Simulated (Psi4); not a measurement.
# triplet [SiCl3]+: levels of theory compared

Wanted: a comparison of 4 runs (U-r2SCAN/aug-cc-pVDZ, UBLYP/aug-cc-pVDZ, UPBE/aug-cc-pVDZ, UTPSS/aug-cc-pVDZ) of triplet [SiCl3]+. 

The results are computed with Psi4 1.11.

### Step 1. The system as given

The species is [SiCl3]+ (4 atoms), meant as a triplet with charge +1. SMILES of the parent species: `Cl[Si+](Cl)Cl`. The coordinates come from a PBE0-D4/def2-TZVP relaxation. That shape belongs to the parent species and isn't relaxed for this state.

Bond lengths: Cl1–Si2 1.947 Å, Si2–Cl3 1.947 Å, Si2–Cl4 1.947 Å. Angles: Cl1–Si2–Cl3 120.0°, Cl1–Si2–Cl4 120.0°, Cl3–Si2–Cl4 120.0°.

### Step 2. Energy and forces at U-r2SCAN/aug-cc-pVDZ (run 1)

job.py reads:

```python
import psi4

psi4.set_memory('2200 MB')
psi4.set_num_threads(1)
psi4.set_output_file('cl3si.out', False)

m = psi4.geometry("""
1 3
Cl    -1.556000    -0.622300     0.990900
Si     0.000000    -0.000100    -0.000100
Cl     1.772000    -0.669600     0.449500
Cl    -0.216000     1.292000    -1.440300
units angstrom
symmetry c1
no_reorient
no_com
""")

psi4.set_options({
    'reference': 'uks',
    'puream': True,
    'e_convergence': 1e-09,
    'd_convergence': 1e-08,
    'scf_type': 'pk',
    'dft_radial_points': 99,
    'dft_spherical_points': 590,
    'maxiter': 100,
})

e, wfn = psi4.gradient('r2scan/aug-cc-pVDZ', return_wfn=True)
psi4.oeprop(wfn, 'QUADRUPOLE', 'MAYER_INDICES', 'MULLIKEN_CHARGES', title='R2SCAN')
print('gradient / Eh bohr^-1')
print(e.np.round(6))
print(f'energy = {wfn.energy():.10f} Eh')
```

On the command line:

```console
python job.py
```

cl3si.out:

```text
[...]
  Running in c1 symmetry.
[...]
  Nuclear repulsion =  330.127150927455659
[...]
  Multiplicity = 3
[...]
  Nalpha       = 33
  Nbeta        = 31
[...]
    Number of basis functions: 108
[...]
   @UKS iter   1: -1669.58445329261576    7.65718e-01   2.07301e-03 ADIIS/DIIS
[...]
   @UKS iter  13: -1669.61423705944026   -7.95808e-12   6.00434e-09 DIIS
[...]
   @S^2 Observed:                2.009457385E+00
[...]
    Orbital Energies [Eh]
    ---------------------
    Alpha Occupied:
       1A   -101.490384     2A   -101.490381     3A   -101.490378
       4A    -66.155648     5A     -9.652021     6A     -9.652005
       7A     -9.652003     8A     -7.394937     9A     -7.394934
      10A     -7.394931    11A     -7.393767    12A     -7.393763
      13A     -7.393763    14A     -7.386106    15A     -7.386104
      16A     -7.386101    17A     -5.520760    18A     -3.864234
      19A     -3.864233    20A     -3.862601    21A     -1.098496
      22A     -1.064761    23A     -1.064759    24A     -0.746608
      25A     -0.657929    26A     -0.657928    27A     -0.607540
      28A     -0.593868    29A     -0.593865    30A     -0.568043
      31A     -0.564289    32A     -0.564284    33A     -0.348103
[...]
  @UKS Final Energy: -1669.61423705944026
   => Energetics <=
    Nuclear Repulsion Energy =            330.1271509274556593
    One-Electron Energy =               -2949.2595632669372208
    Two-Electron Energy =                1054.8642583070559340
    DFT Exchange-Correlation Energy =    -105.3460830270145152
    Empirical Dispersion Energy =           0.0000000000000000
    VV10 Nonlocal Energy =                  0.0000000000000000
    Total Energy =                      -1669.6142370594402564
[...]
  -Total Gradient:
     Atom            X                  Y                   Z
    ------   -----------------  -----------------  -----------------
       1        0.040467489415     0.016156432274    -0.025809616390
       2        0.000007461155     0.000097168033     0.000106202596
       3       -0.046083900584     0.017380580369    -0.011722890369
       4        0.005584289654    -0.033626712580     0.037422066387
[...]
 Multipole Moments:
 ------------------------------------------------------------------------------------
     Multipole            Electronic (a.u.)      Nuclear  (a.u.)        Total (a.u.)
 ------------------------------------------------------------------------------------
 L = 1.  Multiply by 2.5417464519 to convert [e a0] to [Debye]
 Dipole X            :          0.0000382            0.0000000            0.0000382
 Dipole Y            :         -0.0001242            0.0005669            0.0004427
 Dipole Z            :         -0.0001568            0.0005669            0.0004101
 Magnitude           :                                                    0.0006047
 L = 2.  Multiply by 1.3450342976 to convert [e a0^2] to [Debye ang]
 Quadrupole XX       :       -366.7841079          340.4374379          -26.3466700
 Quadrupole XY       :         29.4323969          -30.1904063           -0.7580094
[...]
  Mulliken Charges: (a.u.)
   Center  Symbol    Alpha    Beta     Spin     Total
       1    CL     8.67222  8.28742  0.38481  0.04036
       2    SI     6.98331  6.13768  0.84563  0.87902
       3    CL     8.67223  8.28746  0.38476  0.04031
       4    CL     8.67224  8.28745  0.38479  0.04031
   Total alpha = 33.00000, Total beta = 31.00000, Total charge =  1.00000
  Mayer Bond Indices:
  Total Bond Index:
  Irrep: 1 Size: 4 x 4
[...]
```

The script printed:

```text
gradient / Eh bohr^-1
[[ 4.0467e-02  1.6156e-02 -2.5810e-02]
 [ 7.0000e-06  9.7000e-05  1.0600e-04]
 [-4.6084e-02  1.7381e-02 -1.1723e-02]
 [ 5.5840e-03 -3.3627e-02  3.7422e-02]]
energy = -1669.6142370594 Eh
```

Run time: 82 s. Hardware: 1 thread of Intel Xeon 6975P-C (Granite Rapids), shared host; peak memory 1.1 GiB.

### Step 3. Energy and forces at UBLYP/aug-cc-pVDZ (run 2)

input.inp reads:

```
memory 2200 MB

molecule m {
  1 3
  Cl    -1.556000    -0.622300     0.990900
  Si     0.000000    -0.000100    -0.000100
  Cl     1.772000    -0.669600     0.449500
  Cl    -0.216000     1.292000    -1.440300
  symmetry c1
  no_reorient
  no_com
}

set basis aug-cc-pVDZ
set reference uks
set puream true
set e_convergence 1e-09
set d_convergence 1e-08
set scf_type pk
set dft_radial_points 99
set dft_spherical_points 590
set maxiter 100

E, wfn = gradient('blyp', return_wfn=True)
oeprop(wfn, 'DIPOLE', 'MAYER_INDICES', 'MULLIKEN_CHARGES', title='BLYP')
print_variables()
```

On the command line:

```console
psi4 input.inp input.out -n 1
```

input.out:

```text
[...]
  Running in c1 symmetry.
[...]
  Nuclear repulsion =  330.127150927455659
[...]
  Multiplicity = 3
[...]
  Nalpha       = 33
  Nbeta        = 31
[...]
    Number of basis functions: 108
[...]
   @UKS iter   1: -1669.66681007394254    7.92062e-01   2.65543e-03 DIIS/ADIIS
[...]
   @UKS iter  16: -1669.72199399822466   -2.27374e-12   2.87327e-09 DIIS
[...]
   @S^2 Observed:                2.003479061E+00
[...]
    Orbital Energies [Eh]
    ---------------------
    Alpha Occupied:
       1A   -101.025493     2A   -101.025491     3A   -101.025491
       4A    -65.800399     5A     -9.454691     6A     -9.454661
       7A     -9.454659     8A     -7.283648     9A     -7.283646
      10A     -7.283643    11A     -7.283391    12A     -7.283388
      13A     -7.283387    14A     -7.274896    15A     -7.274894
      16A     -7.274894    17A     -5.367463    18A     -3.787822
      19A     -3.787822    20A     -3.784754    21A     -1.051137
      22A     -1.019024    23A     -1.019023    24A     -0.716479
      25A     -0.631900    26A     -0.631898    27A     -0.579131
      28A     -0.568744    29A     -0.568740    30A     -0.543021
      31A     -0.540484    32A     -0.540483    33A     -0.329204
[...]
  @UKS Final Energy: -1669.72199399822466
   => Energetics <=
    Nuclear Repulsion Energy =            330.1271509274556593
    One-Electron Energy =               -2949.2859266106802352
    Two-Electron Energy =                1054.8650395689796824
    DFT Exchange-Correlation Energy =    -105.4282578839796827
    Empirical Dispersion Energy =           0.0000000000000000
    VV10 Nonlocal Energy =                  0.0000000000000000
    Total Energy =                      -1669.7219939982246615
[...]
  -Total Gradient:
     Atom            X                  Y                   Z
    ------   -----------------  -----------------  -----------------
       1        0.049734158432     0.019861177491    -0.031702547673
       2        0.000010458257     0.000097027149     0.000086314767
       3       -0.056643264331     0.021367683813    -0.014390862265
       4        0.006896824570    -0.041324548951     0.046005941370
[...]
 Multipole Moments:
 ------------------------------------------------------------------------------------
     Multipole            Electronic (a.u.)      Nuclear  (a.u.)        Total (a.u.)
 ------------------------------------------------------------------------------------
 L = 1.  Multiply by 2.5417464519 to convert [e a0] to [Debye]
 Dipole X            :          0.0000518            0.0000000            0.0000518
 Dipole Y            :         -0.0001771            0.0005669            0.0003899
 Dipole Z            :         -0.0002199            0.0005669            0.0003470
 Magnitude           :                                                    0.0005245
[...]
  Mulliken Charges: (a.u.)
   Center  Symbol    Alpha    Beta     Spin     Total
       1    CL     8.61923  8.22207  0.39715  0.15870
       2    SI     7.14234  6.33375  0.80859  0.52391
       3    CL     8.61922  8.22209  0.39713  0.15870
       4    CL     8.61922  8.22209  0.39713  0.15870
   Total alpha = 33.00000, Total beta = 31.00000, Total charge =  1.00000
  Mayer Bond Indices:
  Total Bond Index:
  Irrep: 1 Size: 4 x 4
[...]
```

Run time: 86 s. Hardware: 1 thread of Intel Xeon 6975P-C (Granite Rapids), shared host; peak memory 0.88 GiB.

Run 3 isn't shown in full; the table further down has it.

### Step 4. Energy and gradient at UTPSS/aug-cc-pVDZ (run 4)

input.in reads:

```
memory 2200 mb

molecule {
  1 3
  Cl    -1.556000    -0.622300     0.990900
  Si     0.000000    -0.000100    -0.000100
  Cl     1.772000    -0.669600     0.449500
  Cl    -0.216000     1.292000    -1.440300
  units angstrom
  symmetry c1
}

set {
  basis                aug-cc-pVDZ
  reference            uks
  puream               true
  e_convergence        1e-09
  d_convergence        1e-08
  scf_type             pk
  dft_radial_points    99
  dft_spherical_points 590
  maxiter              100
}

energy_value, wavefunction = gradient('tpss', return_wfn=True)
```

On the command line:

```console
psi4 -n 1 input.in input.out
```

input.out:

```text
[...]
  Running in c1 symmetry.
[...]
  Nuclear repulsion =  330.127150927455659
[...]
  Multiplicity = 3
[...]
  Nalpha       = 33
  Nbeta        = 31
[...]
    Number of basis functions: 108
[...]
   @UKS iter   1: -1669.77777591461995    7.65638e-01   2.24194e-03 ADIIS/DIIS
[...]
   @UKS iter  15: -1669.81138884984898   -1.13687e-12   4.98833e-09 DIIS
[...]
   @S^2 Observed:                2.005720550E+00
[...]
    Orbital Energies [Eh]
    ---------------------
    Alpha Occupied:
       1A   -101.285950     2A   -101.285948     3A   -101.285947
       4A    -66.004172     5A     -9.523324     6A     -9.523302
       7A     -9.523300     8A     -7.300063     9A     -7.300061
      10A     -7.300059    11A     -7.299470    12A     -7.299467
      13A     -7.299466    14A     -7.290951    15A     -7.290949
      16A     -7.290949    17A     -5.425076    18A     -3.801583
      19A     -3.801582    20A     -3.799061    21A     -1.073229
      22A     -1.040846    23A     -1.040846    24A     -0.730802
      25A     -0.644156    26A     -0.644155    27A     -0.593251
      28A     -0.581435    29A     -0.581432    30A     -0.555926
      31A     -0.552626    32A     -0.552626    33A     -0.340683
[...]
  @UKS Final Energy: -1669.81138884984898
   => Energetics <=
    Nuclear Repulsion Energy =            330.1271509274556593
    One-Electron Energy =               -2949.4788484884475110
    Two-Electron Energy =                1055.0820234154616628
    DFT Exchange-Correlation Energy =    -105.5417147043188777
    Empirical Dispersion Energy =           0.0000000000000000
    VV10 Nonlocal Energy =                  0.0000000000000000
    Total Energy =                      -1669.8113888498489814
[...]
 Multipole Moments:
 ------------------------------------------------------------------------------------
     Multipole            Electronic (a.u.)      Nuclear  (a.u.)        Total (a.u.)
 ------------------------------------------------------------------------------------
 L = 1.  Multiply by 2.5417464519 to convert [e a0] to [Debye]
 Dipole X            :          0.0000648            0.0000000            0.0000648
 Dipole Y            :          0.0005386           -0.0000794            0.0004592
 Dipole Z            :          0.0004864           -0.0000794            0.0004070
 Magnitude           :                                                    0.0006170
[...]
  -Total Gradient:
     Atom            X                  Y                   Z
    ------   -----------------  -----------------  -----------------
       1        0.044639713251     0.017818398858    -0.028462731035
       2        0.000008157171     0.000111496447     0.000101113042
       3       -0.050846970381     0.019162812475    -0.012914393595
       4        0.006204949683    -0.037099436345     0.041282721620
[...]
```

Wall time 89 s (1 thread of Intel Xeon 6975P-C (Granite Rapids), shared host); peak memory 1.1 GiB.

### Step 5. The series

| run | level | energy (Eh) | HOMO energy (eV) | ⟨S²⟩ | largest force (eV/Å) | wall time |
| --- | --- | --- | --- | --- | --- | --- |
| 1 | U-r2SCAN/aug-cc-pVDZ | -1669.614237 | -9.47 | 2.009 | 2.604 | 82 s |
| 2 | UBLYP/aug-cc-pVDZ | -1669.721994 | -8.96 | 2.003 | 3.200 | 86 s |
| 3 | UPBE/aug-cc-pVDZ | -1669.025878 | -9.20 | 2.004 | 2.890 | 70 s |
| 4 | UTPSS/aug-cc-pVDZ | -1669.811389 | -9.27 | 2.006 | 2.872 | 89 s |

### Step 6. Results

| quantity | value |
| --- | --- |
| run 4: total energy | -1669.81139 Eh |
| run 4: HOMO energy (highest over α and β) | -9.27 eV |
| run 4: ⟨S²⟩ | 2.006 |
| run 4: largest force on an atom | 2.872 eV/Å |

What this shows: Totals of different functionals can't be ranked against each other. All runs together took 5.4 min, the longest 89 s.
